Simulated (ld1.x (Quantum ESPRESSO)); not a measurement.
# An RRKJ potential for aluminium, from input to tests, part 2 of 2

Task: generate the file, and judge it by its errors in other configurations, its logarithmic derivatives, its ghosts and its cutoff.

ld1.x (Quantum ESPRESSO) 7.5; PBE, scalar-relativistic. The steps go on from the part before.

## (3) Testing the new file in other configurations

File Al.test.in:

```
 &input
   title='Al', zed=13., rel=1, dft='PBE', iswitch=2,
   config='[Ne] 3s2 3p1 3d-2'
 /
 &test
   file_pseudo='Al.UPF', nconf=8,
   configts(1)='2s2 2p6 3s2 3p1',
   configts(2)='2s2 2p6 3s2 3p0',
   configts(3)='2s2 2p6 3s1 3p0',
   configts(4)='2s2 2p6 3s0 3p0',
   configts(5)='2s2 2p6 3s2 3p1.3',
   configts(6)='2s2 2p5 3s2 3p1',
   configts(7)='2s2 2p6 3s1 3p2',
   configts(8)='2s2 2p6 3s0 3p3'
 /
```

Command:

```
$ ld1.x < Al.test.in > Al.test.out
```

Al.test.out, the pseudopotential blocks, each with the warnings that came before it:

```text
     Warning: n=2, l=1 expected 0 nodes, found 1
     ---------------------- Testing the pseudopotential ----------------------

     Al
     scalar relativistic calculation

     atomic number is 13.00   valence charge is 11.00
     dft =PBE   lsd =0 sic =0 latt =0  beta=0.20 tr2=1.0E-14
     mesh =1135 r(mesh) = 100.48924 xmin = -7.00 dx = 0.01250

     n l     nl             e AE (Ry)        e PS (Ry)    De AE-PS (Ry)
     1 0     2S   1( 2.00)       -7.94999       -7.94999       -0.00001
     2 1     2P   1( 6.00)       -5.11868       -5.11870        0.00003
     2 0     3S   1( 2.00)       -0.56982       -0.55901       -0.01082  !
     3 1     3P   1( 1.00)       -0.19934       -0.19612       -0.00322

     eps = 7.6E-15  iter = 17

     Etot =    -485.370441 Ry,    -242.685221 Ha,   -6603.801276 eV
     Etotps =  -162.720735 Ry,     -81.360367 Ha,   -2213.928382 eV

     Ekin =     131.412792 Ry,      65.706396 Ha,    1787.962117 eV
     Encl =    -299.330309 Ry,    -149.665154 Ha,   -4072.596324 eV
     Ehrt =     118.662068 Ry,      59.331034 Ha,    1614.479679 eV
     Ecxc =     -22.038363 Ry,     -11.019182 Ha,    -299.847208 eV
     (Ecc =      -1.488285 Ry,      -0.744142 Ha,     -20.249149 eV)
     Epseu=     -91.426922 Ry,     -45.713461 Ha,   -1243.926646 eV

     ---------------------- End of pseudopotential test ----------------------

     ---------------------- Testing the pseudopotential ----------------------

     Al
     scalar relativistic calculation

     atomic number is 13.00   valence charge is 11.00
     dft =PBE   lsd =0 sic =0 latt =0  beta=0.20 tr2=1.0E-14
     mesh =1135 r(mesh) = 100.48924 xmin = -7.00 dx = 0.01250

     n l     nl             e AE (Ry)        e PS (Ry)    De AE-PS (Ry)
     1 0     2S   1( 2.00)       -8.56277       -8.56774        0.00497
     2 1     2P   1( 6.00)       -5.73230       -5.73794        0.00565  !
     2 0     3S   1( 2.00)       -1.08854       -1.09469        0.00615  !
     3 1     3P   1( 0.00)       -0.66543       -0.68455        0.01912  !

     eps = 4.9E-15  iter = 17

     Etot =    -484.946999 Ry,    -242.473499 Ha,   -6598.040044 eV
     Etotps =  -162.290663 Ry,     -81.145331 Ha,   -2208.076957 eV
     dEtot_ae =       0.423443 Ry
     dEtot_ps =       0.430072 Ry,   Delta E=      -0.006629 Ry

     Ekin =     130.706878 Ry,      65.353439 Ha,    1778.357670 eV
     Encl =    -292.604250 Ry,    -146.302125 Ha,   -3981.083630 eV
     Ehrt =     112.337721 Ry,      56.168861 Ha,    1528.432559 eV
     Ecxc =     -21.556739 Ry,     -10.778369 Ha,    -293.294373 eV
     (Ecc =      -1.488285 Ry,      -0.744142 Ha,     -20.249149 eV)
     Epseu=     -91.174273 Ry,     -45.587137 Ha,   -1240.489184 eV

     ---------------------- End of pseudopotential test ----------------------

     ---------------------- Testing the pseudopotential ----------------------

     Al
     scalar relativistic calculation

     atomic number is 13.00   valence charge is 11.00
     dft =PBE   lsd =0 sic =0 latt =0  beta=0.20 tr2=1.0E-14
     mesh =1135 r(mesh) = 100.48924 xmin = -7.00 dx = 0.01250

     n l     nl             e AE (Ry)        e PS (Ry)    De AE-PS (Ry)
     1 0     2S   1( 2.00)       -9.46422       -9.45884       -0.00538  !
     2 1     2P   1( 6.00)       -6.63407       -6.63004       -0.00404
     2 0     3S   1( 1.00)       -1.74543       -1.78182        0.03639  !
     3 1     3P   1( 0.00)       -1.26440       -1.31895        0.05455  !

     eps = 7.2E-15  iter = 16

     Etot =    -483.533964 Ry,    -241.766982 Ha,   -6578.814726 eV
     Etotps =  -160.858056 Ry,     -80.429028 Ha,   -2188.585340 eV
     dEtot_ae =       1.836478 Ry
     dEtot_ps =       1.862679 Ry,   Delta E=      -0.026202 Ry

     Ekin =     130.070109 Ry,      65.035054 Ha,    1769.693983 eV
     Encl =    -282.855513 Ry,    -141.427757 Ha,   -3848.445312 eV
     Ehrt =     104.086762 Ry,      52.043381 Ha,    1416.172544 eV
     Ecxc =     -20.879514 Ry,     -10.439757 Ha,    -284.080256 eV
     (Ecc =      -1.488285 Ry,      -0.744142 Ha,     -20.249149 eV)
     Epseu=     -91.279899 Ry,     -45.639950 Ha,   -1241.926298 eV

     ---------------------- End of pseudopotential test ----------------------

     ---------------------- Testing the pseudopotential ----------------------

     Al
     scalar relativistic calculation

     atomic number is 13.00   valence charge is 11.00
     dft =PBE   lsd =0 sic =0 latt =0  beta=0.20 tr2=1.0E-14
     mesh =1135 r(mesh) = 100.48924 xmin = -7.00 dx = 0.01250

     n l     nl             e AE (Ry)        e PS (Ry)    De AE-PS (Ry)
     1 0     2S   1( 2.00)      -10.48406      -10.45991       -0.02415  !
     2 1     2P   1( 6.00)       -7.65394       -7.63271       -0.02122  !
     2 0     3S   1( 0.00)       -2.40341       -2.52611        0.12269  !
     3 1     3P   1( 0.00)       -1.85342       -2.01953        0.16611  !

     eps = 5.1E-15  iter = 16

     Etot =    -481.443415 Ry,    -240.721707 Ha,   -6550.371360 eV
     Etotps =  -158.707937 Ry,     -79.353968 Ha,   -2159.331481 eV
     dEtot_ae =       3.927026 Ry
     dEtot_ps =       4.012798 Ry,   Delta E=      -0.085772 Ry

     Ekin =     129.149326 Ry,      64.574663 Ha,    1757.166094 eV
     Encl =    -271.863483 Ry,    -135.931741 Ha,   -3698.891115 eV
     Ehrt =      95.628286 Ry,      47.814143 Ha,    1301.089113 eV
     Ecxc =     -20.173185 Ry,     -10.086593 Ha,    -274.470167 eV
     (Ecc =      -1.488285 Ry,      -0.744142 Ha,     -20.249149 eV)
     Epseu=     -91.448881 Ry,     -45.724440 Ha,   -1244.225406 eV

     ---------------------- End of pseudopotential test ----------------------

     ---------------------- Testing the pseudopotential ----------------------

     Al
     scalar relativistic calculation

     atomic number is 13.00   valence charge is 11.00
     dft =PBE   lsd =0 sic =0 latt =0  beta=0.20 tr2=1.0E-14
     mesh =1135 r(mesh) = 100.48924 xmin = -7.00 dx = 0.01250

     n l     nl             e AE (Ry)        e PS (Ry)    De AE-PS (Ry)
     1 0     2S   1( 2.00)       -7.80868       -7.80691       -0.00178
     2 1     2P   1( 6.00)       -4.97726       -4.97543       -0.00183
     2 0     3S   1( 2.00)       -0.44077       -0.42747       -0.01330  !
     3 1     3P   1( 1.30)       -0.08482       -0.07795       -0.00687  !

     eps = 9.1E-15  iter = 23

     Etot =    -485.412675 Ry,    -242.706338 Ha,   -6604.375895 eV
     Etotps =  -162.761417 Ry,     -81.380709 Ha,   -2214.481898 eV
     dEtot_ae =      -0.042234 Ry
     dEtot_ps =      -0.040683 Ry,   Delta E=      -0.001551 Ry

     Ekin =     131.510740 Ry,      65.755370 Ha,    1789.294774 eV
     Encl =    -300.886128 Ry,    -150.443064 Ha,   -4093.764327 eV
     Ehrt =     120.223591 Ry,      60.111796 Ha,    1635.725289 eV
     Ecxc =     -22.144802 Ry,     -11.072401 Ha,    -301.295374 eV
     (Ecc =      -1.488285 Ry,      -0.744142 Ha,     -20.249149 eV)
     Epseu=     -91.464819 Ry,     -45.732410 Ha,   -1244.442260 eV

     ---------------------- End of pseudopotential test ----------------------

     ---------------------- Testing the pseudopotential ----------------------

     Al
     scalar relativistic calculation

     atomic number is 13.00   valence charge is 11.00
     dft =PBE   lsd =0 sic =0 latt =0  beta=0.20 tr2=1.0E-14
     mesh =1135 r(mesh) = 100.48924 xmin = -7.00 dx = 0.01250

     n l     nl             e AE (Ry)        e PS (Ry)    De AE-PS (Ry)
     1 0     2S   1( 2.00)       -9.88722       -9.89054        0.00332
     2 1     2P   1( 5.00)       -7.11150       -7.15631        0.04481  !
     2 0     3S   1( 2.00)       -1.33962       -1.32052       -0.01910  !
     3 1     3P   1( 1.00)       -0.84792       -0.84455       -0.00337

     eps = 4.6E-16  iter = 15

     Etot =    -479.283753 Ry,    -239.641876 Ha,   -6520.987656 eV
     Etotps =  -156.609771 Ry,     -78.304885 Ha,   -2130.784481 eV
     dEtot_ae =       6.086689 Ry
     dEtot_ps =       6.110964 Ry,   Delta E=      -0.024275 Ry

     Ekin =     121.837938 Ry,      60.918969 Ha,    1657.689593 eV
     Encl =    -275.563669 Ry,    -137.781834 Ha,   -3749.234714 eV
     Ehrt =     100.831461 Ry,      50.415730 Ha,    1371.881912 eV
     Ecxc =     -20.084702 Ry,     -10.042351 Ha,    -273.266292 eV
     (Ecc =      -1.488285 Ry,      -0.744142 Ha,     -20.249149 eV)
     Epseu=     -83.630798 Ry,     -41.815399 Ha,   -1137.854980 eV

     ---------------------- End of pseudopotential test ----------------------

     ---------------------- Testing the pseudopotential ----------------------

     Al
     scalar relativistic calculation

     atomic number is 13.00   valence charge is 11.00
     dft =PBE   lsd =0 sic =0 latt =0  beta=0.20 tr2=1.0E-14
     mesh =1135 r(mesh) = 100.48924 xmin = -7.00 dx = 0.01250

     n l     nl             e AE (Ry)        e PS (Ry)    De AE-PS (Ry)
     1 0     2S   1( 2.00)       -8.08366       -8.07268       -0.01098  !
     2 1     2P   1( 6.00)       -5.25152       -5.24016       -0.01135  !
     2 0     3S   1( 1.00)       -0.63016       -0.61737       -0.01279  !
     3 1     3P   1( 2.00)       -0.24571       -0.23857       -0.00714  !

     eps = 8.5E-15  iter = 21

     Etot =    -484.992719 Ry,    -242.496359 Ha,   -6598.662099 eV
     Etotps =  -162.349620 Ry,     -81.174810 Ha,   -2208.879109 eV
     dEtot_ae =       0.377723 Ry
     dEtot_ps =       0.371115 Ry,   Delta E=       0.006608 Ry

     Ekin =     131.866466 Ry,      65.933233 Ha,    1794.134673 eV
     Encl =    -297.979257 Ry,    -148.989629 Ha,   -4054.214328 eV
     Ehrt =     117.519079 Ry,      58.759540 Ha,    1598.928530 eV
     Ecxc =     -21.947082 Ry,     -10.973541 Ha,    -298.605267 eV
     (Ecc =      -1.488285 Ry,      -0.744142 Ha,     -20.249149 eV)
     Epseu=     -91.808826 Ry,     -45.904413 Ha,   -1249.122717 eV

     ---------------------- End of pseudopotential test ----------------------

     ---------------------- Testing the pseudopotential ----------------------

     Al
     scalar relativistic calculation

     atomic number is 13.00   valence charge is 11.00
     dft =PBE   lsd =0 sic =0 latt =0  beta=0.20 tr2=1.0E-14
     mesh =1135 r(mesh) = 100.48924 xmin = -7.00 dx = 0.01250

     n l     nl             e AE (Ry)        e PS (Ry)    De AE-PS (Ry)
     1 0     2S   1( 2.00)       -8.20664       -8.18469       -0.02195  !
     2 1     2P   1( 6.00)       -5.37358       -5.35072       -0.02285  !
     2 0     3S   1( 0.00)       -0.68211       -0.66773       -0.01437  !
     3 1     3P   1( 3.00)       -0.28605       -0.27565       -0.01040  !

     eps = 9.7E-15  iter = 22

     Etot =    -484.602331 Ry,    -242.301166 Ha,   -6593.350606 eV
     Etotps =  -161.964000 Ry,     -80.982000 Ha,   -2203.632479 eV
     dEtot_ae =       0.768110 Ry
     dEtot_ps =       0.756735 Ry,   Delta E=       0.011375 Ry

     Ekin =     132.402449 Ry,      66.201224 Ha,    1801.427089 eV
     Encl =    -296.742755 Ry,    -148.371377 Ha,   -4037.390859 eV
     Ehrt =     116.500697 Ry,      58.250348 Ha,    1585.072730 eV
     Ecxc =     -21.874299 Ry,     -10.937149 Ha,    -297.614994 eV
     (Ecc =      -1.488285 Ry,      -0.744142 Ha,     -20.249149 eV)
     Epseu=     -92.250092 Ry,     -46.125046 Ha,   -1255.126444 eV

     ---------------------- End of pseudopotential test ----------------------
```

Excitation and ionisation energies from 2s2 2p6 3s2 3p1, with the error of the potential. The frozen-core shift comes from a second all-electron run, not shown, with the core orbitals held at their reference shape; it is that run's ΔE less the relaxed one.

| valence configuration | charge | ΔE all-electron (eV) | error AE − PS (meV) | frozen-core shift (meV) |
| --- | --- | --- | --- | --- |
| 2s2 2p6 3s2 3p0 | +1 | 5.761 | -90 | 0.0 |
| 2s2 2p6 3s1 3p0 | +2 | 24.987 | -356 | 0.0 |
| 2s2 2p6 3s0 3p0 | +3 | 53.430 | -1167 | +0.1 |
| 2s2 2p6 3s2 3p1.3 | -0.3 | -0.575 | -21 | 0.0 |
| 2s2 2p5 3s2 3p1 | +1 | 82.814 | -330 | +0.6 |
| 2s2 2p6 3s1 3p2 | 0 | 5.139 | +90 | 0.0 |
| 2s2 2p6 3s0 3p3 | 0 | 10.451 | +155 | 0.0 |

## (4) Does it scatter like the atom?

Taken from the files of the generation run. The phase is arctan(r·u′/u) with u = r·R, unwrapped, with energies in Ry. A pole is an energy at which the radial function vanishes at the test radius. The pseudo phase is shifted by a multiple of π to meet the all-electron one at the reference energy. Levels narrower than the energy grid can be missing from the poles. The last column is the largest difference on the grid between −1 and +1 Ry.

| channel | radius (bohr) | reference (Ry) | poles AE | poles PS | window around the reference with phases within 0.05 rad (Ry) | largest difference near zero (rad) |
| --- | --- | --- | --- | --- | --- | --- |
| s | 1.05 | -7.95 | -5.92 | -5.90 | the whole range | 0.015 |
| p | 1.05 | -5.12 | -3.39 | -3.37 | below 4.8 | 0.012 |
| d | 1.05 | 0.30 | none | none | the whole range | 0.000 |

Phases (rad) along the scan:

| E (Ry) | s AE | s PS | p AE | p PS |
| --- | --- | --- | --- | --- |
| -10.00 | 0.621 | 0.629 | 1.155 | 1.157 |
| -9.52 | 0.288 | 0.296 | 1.126 | 1.129 |
| -9.04 | -0.228 | -0.222 | 1.091 | 1.093 |
| -8.56 | -0.748 | -0.747 | 1.044 | 1.047 |
| -8.08 | -1.087 | -1.087 | 0.981 | 0.984 |
| -7.60 | -1.285 | -1.285 | 0.887 | 0.891 |
| -7.12 | -1.407 | -1.406 | 0.740 | 0.745 |
| -6.64 | -1.488 | -1.487 | 0.483 | 0.489 |
| -6.16 | -1.547 | -1.545 | 0.027 | 0.032 |
| -5.68 | -1.592 | -1.590 | -0.576 | -0.574 |
| -5.20 | -1.628 | -1.625 | -1.024 | -1.024 |
| -4.72 | -1.658 | -1.654 | -1.276 | -1.276 |
| -4.24 | -1.683 | -1.679 | -1.423 | -1.422 |
| -3.76 | -1.706 | -1.701 | -1.518 | -1.516 |
| -3.28 | -1.727 | -1.721 | -1.584 | -1.581 |
| -2.80 | -1.746 | -1.739 | -1.634 | -1.631 |
| -2.32 | -1.764 | -1.757 | -1.674 | -1.670 |
| -1.84 | -1.782 | -1.773 | -1.707 | -1.702 |
| -1.36 | -1.799 | -1.790 | -1.737 | -1.731 |
| -0.88 | -1.816 | -1.806 | -1.763 | -1.757 |
| -0.40 | -1.833 | -1.822 | -1.788 | -1.780 |
| 0.08 | -1.851 | -1.839 | -1.812 | -1.803 |
| 0.56 | -1.870 | -1.855 | -1.836 | -1.825 |
| 1.04 | -1.890 | -1.873 | -1.860 | -1.847 |
| 1.52 | -1.911 | -1.892 | -1.884 | -1.870 |
| 2.00 | -1.933 | -1.912 | -1.910 | -1.893 |
| 2.48 | -1.957 | -1.934 | -1.938 | -1.917 |
| 2.96 | -1.984 | -1.958 | -1.967 | -1.943 |
| 3.44 | -2.014 | -1.984 | -2.000 | -1.971 |
| 3.92 | -2.047 | -2.012 | -2.037 | -2.002 |
| 4.40 | -2.084 | -2.045 | -2.078 | -2.036 |
| 4.88 | -2.127 | -2.082 | -2.125 | -2.074 |

## (5) Cutoff and ghost test in a Bessel basis

This step uses the generator's waves and projectors in a separate script. Basis: spherical Bessel functions vanishing at 20 bohr, q² up to the cutoff; potential fixed at the reference.

All-electron valence levels (Ry): 2s -7.9500, 3s -0.5698, 2p -5.1187, 3p -0.1993. The lowest levels of each channel (Ry) by cutoff; the last column sums, over occupied levels, occupation times the distance from the level at 400 Ry. A positive value at high cutoff is not a bound level.

| cutoff (Ry) | s #1 | s #2 | p #1 | p #2 | d #1 | f #1 | Σ f·Δε (mRy) |
| --- | --- | --- | --- | --- | --- | --- | --- |
| 8 | -5.1979 | -0.3487 | -0.7407 | -0.0101 | 0.0454 | 0.1021 | 32359.3 |
| 15 | -6.2714 | -0.4487 | -1.1692 | -0.0314 | 0.0453 | 0.1021 | 27420.0 |
| 25 | -6.6956 | -0.5010 | -1.6010 | -0.0523 | 0.0452 | 0.1021 | 23855.2 |
| 40 | -6.7360 | -0.5108 | -2.0760 | -0.0755 | 0.0452 | 0.1021 | 20881.8 |
| 55 | -6.8106 | -0.5125 | -2.5027 | -0.0960 | 0.0452 | 0.1021 | 18148.1 |
| 90 | -7.2935 | -0.5317 | -3.3558 | -0.1336 | 0.0452 | 0.1021 | 11987.3 |
| 120 | -7.7027 | -0.5488 | -3.9823 | -0.1582 | 0.0452 | 0.1021 | 7351.5 |
| 180 | -7.9457 | -0.5588 | -4.6627 | -0.1818 | 0.0452 | 0.1021 | 2739.2 |
| 260 | -7.9498 | -0.5590 | -5.0225 | -0.1932 | 0.0452 | 0.1021 | 560.7 |
| 400 | -7.9501 | -0.5590 | -5.1154 | -0.1960 | 0.0452 | 0.1021 | 0.0 |

The sum stays within 10 mRy only somewhere over 300 Ry and within 1 mRy only somewhere over 300 Ry. The sum leaves out empty levels, which can need more. Ghost test: no level below the all-electron spectrum of its channel (s, p, d, f tested).

## (6) What came out

What follows sums up all 2 parts.

| quantity | value |
| --- | --- |
| cutoffs for 10 and 1 mRy, occupied levels | over 300 Ry and over 300 Ry |
| bound ghosts | none found |
| largest miss of a reference level | 147 meV (3s) |
| largest test error (AE − PS) | -1167 meV, for 2s2 2p6 3s0 3p0 |
| largest phase difference near zero energy, channels read | 0.015 rad |

**Reading.** Already in the reference configuration the 3s level is off by 147 meV; it has no partial wave or projector of its own. The worst unpolarised test, 2s2 2p6 3s0 3p0, is off by 1167 meV on 53.4 eV; by total energies transferability rates as poor. That test lies far up in energy; among those under 40 eV, nearer to bonding, the largest error is 356 meV. Freezing the core alone would shift it much less, so the error comes from the pseudisation. It counts as very hard, with over 300 Ry needed at the looser tolerance. It is free of bound ghosts as far as tested. Near zero energy the phases of the channels with partial waves agree within 0.015 rad. All of this concerns the isolated atom, not yet a solid.

The run behind this took 2.2 s (wall time) on one thread (processor not recorded).
